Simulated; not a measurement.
**ThAgTe2 (NaFeO2 type): equation of state**

An exercise on one series of results from a longer session: the logs are not shown, and one member is left open.

Method: DFT PBEsol, scalar-relativistic, plane waves, PAW.

## The structure to begin with

The structure is trigonal, space group R-3m (No. 166). The conventional cell has a = 4.219 Å, b = 4.219 Å, c = 22.283 Å, α = 90.00°, β = 90.00°, γ = 120.00°. Ag (site symmetry -3m) is surrounded by 6 Te at 2.97 Å. Around Th (site symmetry -3m) lie 6 Te at 3.16 Å. Around Te (site symmetry 3m) lie 3 Ag at 2.97 Å and 3 Th at 3.16 Å.

Coordinates:

```
Ag Th Te
1.0
     2.10962    1.21799    7.42769
    -2.10962    1.21799    7.42769
     0.00000   -2.43598    7.42769
Ag Th Te
1 1 2
Direct
  0.50000 0.50000 0.50000
  0.00000 0.00000 0.00000
  0.24323 0.24323 0.24323
  0.75677 0.75677 0.75677
```

An earlier run at PBEsol left this cell at 28.628 Å³/atom and -0.01 GPa (8×8×8 mesh).

Volume factors to run: 0.980, 1.020, 0.960, 1.040.

Set-up of the first run:

Contents of input.yaml:

```yaml
crystal:
  lattice:
    - [2.0954623183, 1.2098157336, 7.3778357629]
    - [-2.0954623183, 1.2098157336, 7.3778357629]
    - [0.0, -2.4196314671, 7.377835763]
  atoms:
    - { symbol: Ag, position: [0.5, 0.5, 0.5] }
    - { symbol: Th, position: [0.0, 0.0, 0.0] }
    - { symbol: Te, position: [0.2432282542, 0.2432282542, 0.2432282542] }
    - { symbol: Te, position: [0.7567717458, 0.7567717458, 0.7567717458] }
basis:
  ecutwfc: 420
  ecutrho_ratio: 4
kpoints:
  mp_grid: { grid: [8, 8, 8] }
hamiltonian:
  xc: pbesol
scf:
  occupations: { method: gaussian, width: 0.05 }
output:
  forces: true
  stress: true
  eigenvalues: true
relax:
  f_tol: 0.01
  max_steps: 40
  cell: { stress_tol: 0.1, fix: [volume] }
```

On the command line:

```bash
> dft run input.yaml --threads 4 --pin off --max-ram 4096MiB --backend cpu --events-out ev --progress --plain --runs-dir out
```

Steps of the session up to this table: At 0.980 of the relaxed volume; Scaling the volume by 1.020; Volume × 0.960; Volume × 1.040.

One of the session's tables, all rows but one given; the rest of the session is left out.

It belongs to the step «Energy and pressure against volume». 

| volume (Å³/atom) | energy (meV/atom) | pressure (GPa) |
| --- | --- | --- |
| 27.483 | 9.74 | 2.87 |
| 28.056 | ? | ? |
| 28.628 | 0.00 | -0.01 |
| 29.201 | 2.20 | -1.19 |
| 29.773 | 8.35 | -2.23 |

**Question.** Estimate the row for volume (Å³/atom) = 28.056.

Worked estimate for «energy (meV/atom)». A straight line through the neighbours (27.483, 9.74) and (28.628, 0.00) gives 9.74 + (0.00 − 9.74) × (28.056 − 27.483) / (28.628 − 27.483) = 4.87; a parabola fitted to 3 rows on both sides gives 2.51.

The run gave: energy (meV/atom): 2.31; pressure (GPa): 1.34. In «energy (meV/atom)» the line misses by +2.56 and the parabola by +0.20.

Wall times with 4 atoms in the input, where recorded: PBEsol fixed-volume relaxation (4 runs), 16 to 21 s each; PBEsol single point, 22 s. They ran on 4 threads of Arm Neoverse V2. Each time covers all that its run computed. The hosts were shared, and the program was a development build.
